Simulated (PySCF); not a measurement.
# At at other levels of theory

Starting from one script, swap the method and compare what comes out for At.

The runs use PySCF 2.14.0; each script names its method and basis.

4 further runs of the same task are left out: 2 for a known fault of the program, 2 that didn't finish.

## Step 1: The atom

At: 1 atom, charge 0, spin multiplicity 2.

## Step 2: The base run

input.py reads:

```python
from pyscf import gto, scf

mol = gto.M(
    atom='At 0 0 0',
    basis='sapporo-dkh3-dzp-2012',
    charge=0,
    spin=1,
    verbose=4,
)
mf = scf.UHF(mol)
mf = mf.sfx2c1e()
mf.kernel()
mf.stability(internal=True, external=True)
mf.dip_moment()
print('orbital energies (hartree):', [e[max(0, n-3):n+3].round(4) for e, n in zip(mf.mo_energy, mol.nelec)])
```

On the command line:

```
python input.py
```

Standard output:

```text
PySCF version 2.14.0

[INPUT] verbose = 4
[INPUT] num. atoms = 1
[INPUT] num. electrons = 85
[INPUT] charge = 0
[INPUT] spin (= nelec alpha-beta = 2S) = 1
[INPUT] symmetry False subgroup None
[INPUT] Mole.unit = angstrom
[INPUT] Symbol           X                Y                Z      unit          X                Y                Z       unit  Magmom
[INPUT]  1 At     0.000000000000   0.000000000000   0.000000000000 AA    0.000000000000   0.000000000000   0.000000000000 Bohr   0.0

nuclear repulsion = 0
number of shells = 23
number of NR pGTOs = 221
number of NR cGTOs = 73
basis = sapporo-dkh3-dzp-2012
ecp = {}

******** <class 'pyscf.x2c.sfx2c1e.sfX2C1eUHF'> ********
method = sfX2C1eUHF
initial guess = minao
damping factor = 0
level_shift factor = 0
DIIS = <class 'pyscf.scf.diis.CDIIS'>
diis_start_cycle = 1
diis_space = 8
diis_damp = 0
SCF conv_tol = 1e-09
SCF conv_tol_grad = None
SCF max_cycles = 50
direct_scf = True
direct_scf_tol = 1e-13
number electrons alpha = 43  beta = 42

******** <class 'pyscf.x2c.sfx2c1e.SpinFreeX2CHelper'> ********
approx = 1e
xuncontract = 1
Set gradient conv threshold to 3.16228e-05
init E= -22869.669053429
[... the frontier-level lines of each cycle are left out ...]

cycle= 1 E= -22869.8884156518  delta_E= -0.219  |g|= 0.0789  |ddm|= 1.17
cycle= 2 E= -22869.8923083632  delta_E= -0.00389  |g|= 0.0232  |ddm|= 0.158
cycle= 3 E= -22869.8926347319  delta_E= -0.000326  |g|= 0.0126  |ddm|= 0.0504
cycle= 4 E= -22869.8926659057  delta_E= -3.12e-05  |g|= 0.00192  |ddm|= 0.0132
cycle= 5 E= -22869.8926693968  delta_E= -3.49e-06  |g|= 0.000547  |ddm|= 0.0067
cycle= 6 E= -22869.8926698062  delta_E= -4.09e-07  |g|= 0.000151  |ddm|= 0.00264
cycle= 7 E= -22869.8926698501  delta_E= -4.39e-08  |g|= 3.08e-05  |ddm|= 0.00104
cycle= 8 E= -22869.8926698521  delta_E= -1.98e-09  |g|= 6.31e-06  |ddm|= 0.000224
cycle= 9 E= -22869.8926698522  delta_E= -8.73e-11  |g|= 4.99e-07  |ddm|= 5.23e-05
Extra cycle  E= -22869.8926698522  delta_E= 1.09e-11  |g|= 1.81e-07  |ddm|= 1.91e-06
converged SCF energy = -22869.8926698522  <S^2> = 0.75488605  2S+1 = 2.0048801
uhf_internal: lowest eigs of H = [2.06000432e-06 2.72230036e-06 6.46612525e-01]
<class 'pyscf.x2c.sfx2c1e.sfX2C1eUHF'> wavefunction is stable in the internal stability analysis
uhf_real2complex: lowest eigs of H = [0.00783818 0.00784033 0.38862862]
<class 'pyscf.x2c.sfx2c1e.sfX2C1eUHF'> wavefunction is stable in the real -> complex stability analysis
uhf_external: lowest eigs of H = [-6.33637626e-04 -6.32081662e-04  3.36982555e-06]
<class 'pyscf.x2c.sfx2c1e.sfX2C1eUHF'> wavefunction has an UHF/UKS -> GHF/GKS instability
Dipole moment(X, Y, Z, Debye): -0.00000, -0.00000, -0.00000
orbital energies (hartree): [array([-0.4302, -0.3779, -0.3779,  0.243 ,  0.2665,  0.2665]), array([-0.8972, -0.3566, -0.3566, -0.0516,  0.2709,  0.2709])]
```

Wall time 9.7 s (1 thread, shared host).

In short: E(SCF) = -22869.892670 Eh, 9 cycles, ⟨S²⟩ = 0.755, internal stable; real -> complex stable; UHF/UKS -> GHF/GKS unstable.

## Step 3: Population analysis

Run 1 changes step after the SCF: stability → analyze.

input.py, as its differences from that of step 2:

```diff
@@ -12,4 +12,3 @@
 mf.kernel()
-mf.stability(internal=True, external=True)
-mf.dip_moment()
+mf.analyze()
 print('orbital energies (hartree):', [e[max(0, n-3):n+3].round(4) for e, n in zip(mf.mo_energy, mol.nelec)])
```

On the command line:

```
python input.py
```

Standard output:

```text
[... 39 set-up lines left out, the same as in an earlier log ...]
init E= -22869.669053429
[... the frontier-level lines of each cycle are left out ...]

cycle= 1 E= -22869.8884156518  delta_E= -0.219  |g|= 0.0789  |ddm|= 1.17
cycle= 2 E= -22869.8923083632  delta_E= -0.00389  |g|= 0.0232  |ddm|= 0.158
cycle= 3 E= -22869.8926347319  delta_E= -0.000326  |g|= 0.0126  |ddm|= 0.0504
cycle= 4 E= -22869.8926659057  delta_E= -3.12e-05  |g|= 0.00192  |ddm|= 0.0132
cycle= 5 E= -22869.8926693968  delta_E= -3.49e-06  |g|= 0.000547  |ddm|= 0.0067
cycle= 6 E= -22869.8926698062  delta_E= -4.09e-07  |g|= 0.000151  |ddm|= 0.00264
cycle= 7 E= -22869.8926698501  delta_E= -4.39e-08  |g|= 3.08e-05  |ddm|= 0.00104
cycle= 8 E= -22869.8926698521  delta_E= -1.98e-09  |g|= 6.31e-06  |ddm|= 0.000224
cycle= 9 E= -22869.8926698522  delta_E= -8.73e-11  |g|= 4.99e-07  |ddm|= 5.23e-05
Extra cycle  E= -22869.8926698522  delta_E= 1.09e-11  |g|= 1.81e-07  |ddm|= 1.91e-06
converged SCF energy = -22869.8926698522  <S^2> = 0.75488605  2S+1 = 2.0048801
**** SCF Summaries ****
Total Energy =                      -22869.892669852200925
Nuclear Repulsion Energy =               0.000000000000000
One-electron Energy =               -31221.643938911522127
Two-electron Energy =                 8351.751269059321203
Two-electron Coulomb Energy =         8767.104205051715326
DFT Exchange-Correlation Energy =     -415.352935992394123
**** MO energy ****
                             alpha | beta                alpha | beta
MO #1   energy= -3538.69532100053  | -3538.69402891426  occ= 1 | 1
MO #2   energy= -647.534134486967  | -647.533832895007  occ= 1 | 1
MO #3   energy= -553.761535528858  | -553.759393050166  occ= 1 | 1
MO #4   energy= -553.759545829376  | -553.759393050162  occ= 1 | 1
MO #5   energy= -553.759545829372  | -553.758641893822  occ= 1 | 1
MO #6   energy= -160.809937259354  | -160.808889137233  occ= 1 | 1
MO #7   energy= -133.702876086203  | -133.698432977636  occ= 1 | 1
MO #8   energy= -133.698152457622  | -133.697896009543  occ= 1 | 1
MO #9   energy= -133.698152457535  | -133.697896009455  occ= 1 | 1
MO #10  energy= -105.784829634845  | -105.783672955092  occ= 1 | 1
MO #11  energy= -105.783829811772  | -105.782992445157  occ= 1 | 1
MO #12  energy= -105.783829811758  | -105.782992445143  occ= 1 | 1
MO #13  energy= -105.780857212047  | -105.780961828018  occ= 1 | 1
MO #14  energy= -105.780857212039  | -105.78096182801   occ= 1 | 1
MO #15  energy= -39.4044842209888  | -39.40224744687    occ= 1 | 1
MO #16  energy= -30.3493509044935  | -30.341744471775   occ= 1 | 1
MO #17  energy= -30.3397449968502  | -30.3393855948419  occ= 1 | 1
MO #18  energy= -30.3397449968338  | -30.3393855948253  occ= 1 | 1
MO #19  energy= -19.7358948421639  | -19.7334049496058  occ= 1 | 1
MO #20  energy= -19.7335836011367  | -19.7317512218183  occ= 1 | 1
MO #21  energy= -19.7335836011259  | -19.7317512218075  occ= 1 | 1
MO #22  energy= -19.7266970366785  | -19.7267910303918  occ= 1 | 1
MO #23  energy= -19.7266970366674  | -19.7267910303806  occ= 1 | 1
MO #24  energy= -8.22216033523763  | -8.22026420599382  occ= 1 | 1
MO #25  energy= -8.22104382169852  | -8.21937786982922  occ= 1 | 1
MO #26  energy= -8.22104382168177  | -8.21937786981241  occ= 1 | 1
MO #27  energy= -8.21769626534192  | -8.21671677051828  occ= 1 | 1
MO #28  energy= -8.21769626532563  | -8.21671677050198  occ= 1 | 1
MO #29  energy= -8.21212354086952  | -8.21227460919616  occ= 1 | 1
MO #30  energy= -8.21212354085545  | -8.21227460918208  occ= 1 | 1
MO #31  energy= -7.82520786283986  | -7.8187141918151   occ= 1 | 1
MO #32  energy= -5.11838113172906  | -5.10074193712065  occ= 1 | 1
MO #33  energy= -5.09638687231017  | -5.09606174747295  occ= 1 | 1
MO #34  energy= -5.09638687230143  | -5.09606174746446  occ= 1 | 1
MO #35  energy= -1.84307718558114  | -1.83072252578683  occ= 1 | 1
MO #36  energy= -1.83600775069847  | -1.82670646393266  occ= 1 | 1
MO #37  energy= -1.83600775069241  | -1.82670646392662  occ= 1 | 1
MO #38  energy= -1.81606006521735  | -1.81515577880497  occ= 1 | 1
MO #39  energy= -1.81606006519876  | -1.81515577878638  occ= 1 | 1
MO #40  energy= -0.978122900923349 | -0.897206209383617 occ= 1 | 1
MO #41  energy= -0.430181675006603 | -0.356615982511867 occ= 1 | 1
MO #42  energy= -0.377871089993036 | -0.356615982478778 occ= 1 | 1
MO #43  energy= -0.377871089960163 | -0.0515871001374339 occ= 1 | 0
MO #44  energy= 0.242987725676496  | 0.270875680542829  occ= 0 | 0
MO #45  energy= 0.266527716763823  | 0.270875680571145  occ= 0 | 0
MO #46  energy= 0.266527716790632  | 0.285320859895325  occ= 0 | 0
MO #47  energy= 0.378096071551306  | 0.409626539862392  occ= 0 | 0
MO #48  energy= 0.406396318809194  | 0.443077397233533  occ= 0 | 0
MO #49  energy= 0.406396318841083  | 0.443077397240416  occ= 0 | 0
MO #50  energy= 0.409785214559846  | 0.458687950973373  occ= 0 | 0
MO #51  energy= 0.436846507373041  | 0.458687951003631  occ= 0 | 0
MO #52  energy= 0.436846507379955  | 0.465346722271158  occ= 0 | 0
MO #53  energy= 2.0386533621216    | 2.08090916659606   occ= 0 | 0
MO #54  energy= 2.07533650736301   | 2.0809091666144    occ= 0 | 0
MO #55  energy= 2.07533650738101   | 2.08172909522948   occ= 0 | 0
MO #56  energy= 2.19008390404223   | 2.19566404419262   occ= 0 | 0
MO #57  energy= 2.19299875767691   | 2.19785957083877   occ= 0 | 0
MO #58  energy= 2.19299875769511   | 2.19785957085698   occ= 0 | 0
MO #59  energy= 2.20152405091553   | 2.20469669749682   occ= 0 | 0
MO #60  energy= 2.20152405091916   | 2.20469669750045   occ= 0 | 0
MO #61  energy= 2.21657849545992   | 2.21677938589013   occ= 0 | 0
MO #62  energy= 2.21657849550223   | 2.21677938593245   occ= 0 | 0
MO #63  energy= 2.32482560048886   | 2.36116006431135   occ= 0 | 0
MO #64  energy= 2.33437296970101   | 2.36276716457579   occ= 0 | 0
MO #65  energy= 2.33437296974378   | 2.36276716461775   occ= 0 | 0
MO #66  energy= 2.36390226035059   | 2.3680563661111    occ= 0 | 0
MO #67  energy= 2.3639022603642    | 2.36805636612481   occ= 0 | 0
MO #68  energy= 3.79796013480647   | 3.80801128569279   occ= 0 | 0
MO #69  energy= 10.3928039349555   | 10.4020406405144   occ= 0 | 0
MO #70  energy= 10.3983364412526   | 10.4054263913714   occ= 0 | 0
MO #71  energy= 10.3983364412619   | 10.4054263913805   occ= 0 | 0
MO #72  energy= 10.4150691173559   | 10.4156621259914   occ= 0 | 0
MO #73  energy= 10.4150691173574   | 10.4156621259926   occ= 0 | 0

To work with the spin densities directly, `use mulliken_meta_spin()` only printing them here.

 ** Mulliken spin pop alpha/beta on meta-lowdin orthogonal AOs **
 ** Mulliken Spin Density (per AO)  **
spin_pop of  0 At 1s       -0.00000
spin_pop of  0 At 2s       -0.00000
spin_pop of  0 At 3s        0.00000
spin_pop of  0 At 4s       -0.00000
spin_pop of  0 At 5s       -0.00000
spin_pop of  0 At 6s        0.00068
spin_pop of  0 At 7s       -0.00006
spin_pop of  0 At 8s        0.00000
spin_pop of  0 At 2px       0.00000
spin_pop of  0 At 2py       0.00000
spin_pop of  0 At 2pz       0.00000
spin_pop of  0 At 3px       0.00000
spin_pop of  0 At 3py       0.00000
spin_pop of  0 At 3pz       0.00000
spin_pop of  0 At 4px       0.00000
spin_pop of  0 At 4py       0.00000
spin_pop of  0 At 4pz       0.00000
spin_pop of  0 At 5px       0.00000
spin_pop of  0 At 5py      -0.00000
spin_pop of  0 At 5pz      -0.00000
spin_pop of  0 At 6px       0.75441
spin_pop of  0 At 6py       0.11771
spin_pop of  0 At 6pz       0.12629
spin_pop of  0 At 7px       0.00079
spin_pop of  0 At 7py       0.00015
spin_pop of  0 At 7pz       0.00016
spin_pop of  0 At 8px       0.00027
spin_pop of  0 At 8py       0.00009
spin_pop of  0 At 8pz       0.00009
spin_pop of  0 At 3dxy     -0.00000
spin_pop of  0 At 3dyz     -0.00000
spin_pop of  0 At 3dz^2    -0.00000
spin_pop of  0 At 3dxz     -0.00000
spin_pop of  0 At 3dx2-y2   -0.00000
spin_pop of  0 At 4dxy     -0.00000
spin_pop of  0 At 4dyz     -0.00000
spin_pop of  0 At 4dz^2    -0.00000
spin_pop of  0 At 4dxz     -0.00000
spin_pop of  0 At 4dx2-y2   -0.00000
spin_pop of  0 At 5dxy      0.00001
spin_pop of  0 At 5dyz     -0.00000
spin_pop of  0 At 5dz^2     0.00000
spin_pop of  0 At 5dxz      0.00001
spin_pop of  0 At 5dx2-y2    0.00001
spin_pop of  0 At 6dxy     -0.00017
spin_pop of  0 At 6dyz     -0.00003
spin_pop of  0 At 6dz^2    -0.00006
spin_pop of  0 At 6dxz     -0.00018
spin_pop of  0 At 6dx2-y2   -0.00019
spin_pop of  0 At 7dxy     -0.00001
spin_pop of  0 At 7dyz     -0.00000
spin_pop of  0 At 7dz^2    -0.00000
spin_pop of  0 At 7dxz     -0.00001
spin_pop of  0 At 7dx2-y2   -0.00001
spin_pop of  0 At 8dxy     -0.00000
spin_pop of  0 At 8dyz     -0.00000
spin_pop of  0 At 8dz^2    -0.00000
spin_pop of  0 At 8dxz     -0.00000
spin_pop of  0 At 8dx2-y2   -0.00000
spin_pop of  0 At 4f-3      0.00000
spin_pop of  0 At 4f-2      0.00000
spin_pop of  0 At 4f-1     -0.00000
spin_pop of  0 At 4f+0      0.00000
spin_pop of  0 At 4f+1      0.00000
spin_pop of  0 At 4f+2      0.00000
spin_pop of  0 At 4f+3      0.00000
spin_pop of  0 At 5f-3      0.00001
spin_pop of  0 At 5f-2      0.00001
spin_pop of  0 At 5f-1      0.00000
spin_pop of  0 At 5f+0      0.00000
spin_pop of  0 At 5f+1      0.00001
spin_pop of  0 At 5f+2      0.00001
spin_pop of  0 At 5f+3      0.00001
 ** Mulliken Spin Density (per atom)  **
spin density of  0 At =      1.00000
 ** Mulliken pop alpha/beta on meta-lowdin orthogonal AOs **
 ** Mulliken pop       alpha | beta **
pop of  0 At 1s        1.00000 | 1.00000
pop of  0 At 2s        1.00000 | 1.00000
pop of  0 At 3s        1.00000 | 1.00000
pop of  0 At 4s        1.00000 | 1.00000
pop of  0 At 5s        1.00000 | 1.00000
pop of  0 At 6s        0.99929 | 0.99860
pop of  0 At 7s        0.00003 | 0.00009
pop of  0 At 8s        0.00001 | 0.00000
pop of  0 At 2px       1.00000 | 1.00000
pop of  0 At 2py       1.00000 | 1.00000
pop of  0 At 2pz       1.00000 | 1.00000
pop of  0 At 3px       1.00000 | 1.00000
pop of  0 At 3py       1.00000 | 1.00000
pop of  0 At 3pz       1.00000 | 1.00000
pop of  0 At 4px       1.00000 | 1.00000
pop of  0 At 4py       1.00000 | 1.00000
pop of  0 At 4pz       1.00000 | 1.00000
pop of  0 At 5px       0.99999 | 0.99999
pop of  0 At 5py       1.00000 | 1.00000
pop of  0 At 5pz       1.00000 | 1.00000
pop of  0 At 6px       0.99892 | 0.24451
pop of  0 At 6py       0.99973 | 0.88202
pop of  0 At 6pz       0.99972 | 0.87342
pop of  0 At 7px       0.00080 | 0.00001
pop of  0 At 7py       0.00017 | 0.00002
pop of  0 At 7pz       0.00018 | 0.00002
pop of  0 At 8px       0.00027 | 0.00000
pop of  0 At 8py       0.00009 | 0.00001
pop of  0 At 8pz       0.00010 | 0.00001
pop of  0 At 3dxy      1.00000 | 1.00000
pop of  0 At 3dyz      1.00000 | 1.00000
pop of  0 At 3dz^2     1.00000 | 1.00000
pop of  0 At 3dxz      1.00000 | 1.00000
pop of  0 At 3dx2-y2    1.00000 | 1.00000
pop of  0 At 4dxy      1.00000 | 1.00000
pop of  0 At 4dyz      1.00000 | 1.00000
pop of  0 At 4dz^2     1.00000 | 1.00000
pop of  0 At 4dxz      1.00000 | 1.00000
pop of  0 At 4dx2-y2    1.00000 | 1.00000
pop of  0 At 5dxy      0.99997 | 0.99996
pop of  0 At 5dyz      0.99999 | 0.99999
pop of  0 At 5dz^2     0.99998 | 0.99998
pop of  0 At 5dxz      0.99997 | 0.99996
pop of  0 At 5dx2-y2    0.99997 | 0.99996
pop of  0 At 6dxy      0.00021 | 0.00037
pop of  0 At 6dyz      0.00004 | 0.00007
pop of  0 At 6dz^2     0.00008 | 0.00014
pop of  0 At 6dxz      0.00022 | 0.00040
pop of  0 At 6dx2-y2    0.00023 | 0.00042
pop of  0 At 7dxy      0.00000 | 0.00001
pop of  0 At 7dyz      0.00000 | 0.00000
pop of  0 At 7dz^2     0.00000 | 0.00001
pop of  0 At 7dxz      0.00000 | 0.00001
pop of  0 At 7dx2-y2    0.00000 | 0.00002
pop of  0 At 8dxy      0.00000 | 0.00000
pop of  0 At 8dyz      0.00000 | 0.00000
pop of  0 At 8dz^2     0.00000 | 0.00000
pop of  0 At 8dxz      0.00000 | 0.00000
pop of  0 At 8dx2-y2    0.00000 | 0.00000
pop of  0 At 4f-3      1.00000 | 1.00000
pop of  0 At 4f-2      1.00000 | 1.00000
pop of  0 At 4f-1      1.00000 | 1.00000
pop of  0 At 4f+0      1.00000 | 1.00000
pop of  0 At 4f+1      1.00000 | 1.00000
pop of  0 At 4f+2      1.00000 | 1.00000
pop of  0 At 4f+3      1.00000 | 1.00000
pop of  0 At 5f-3      0.00001 | 0.00000
pop of  0 At 5f-2      0.00001 | 0.00000
pop of  0 At 5f-1      0.00000 | 0.00000
pop of  0 At 5f+0      0.00000 | 0.00000
pop of  0 At 5f+1      0.00001 | 0.00000
pop of  0 At 5f+2      0.00001 | 0.00000
pop of  0 At 5f+3      0.00001 | 0.00000
In total            43.00000 | 42.00000
 ** Mulliken atomic charges   ( Nelec_alpha | Nelec_beta ) **
charge of  0At =     -0.00000  (    43.00000     42.00000 )
Dipole moment(X, Y, Z, Debye): -0.00000, -0.00000, -0.00000
orbital energies (hartree): [array([-0.4302, -0.3779, -0.3779,  0.243 ,  0.2665,  0.2665]), array([-0.8972, -0.3566, -0.3566, -0.0516,  0.2709,  0.2709])]
```

It took 5.1 s on 1 thread, shared host.

Outcome: E(SCF) = -22869.892670 Eh (no change), 9 cycles, ⟨S²⟩ = 0.755.

(Part 1 of 2 ends here.)
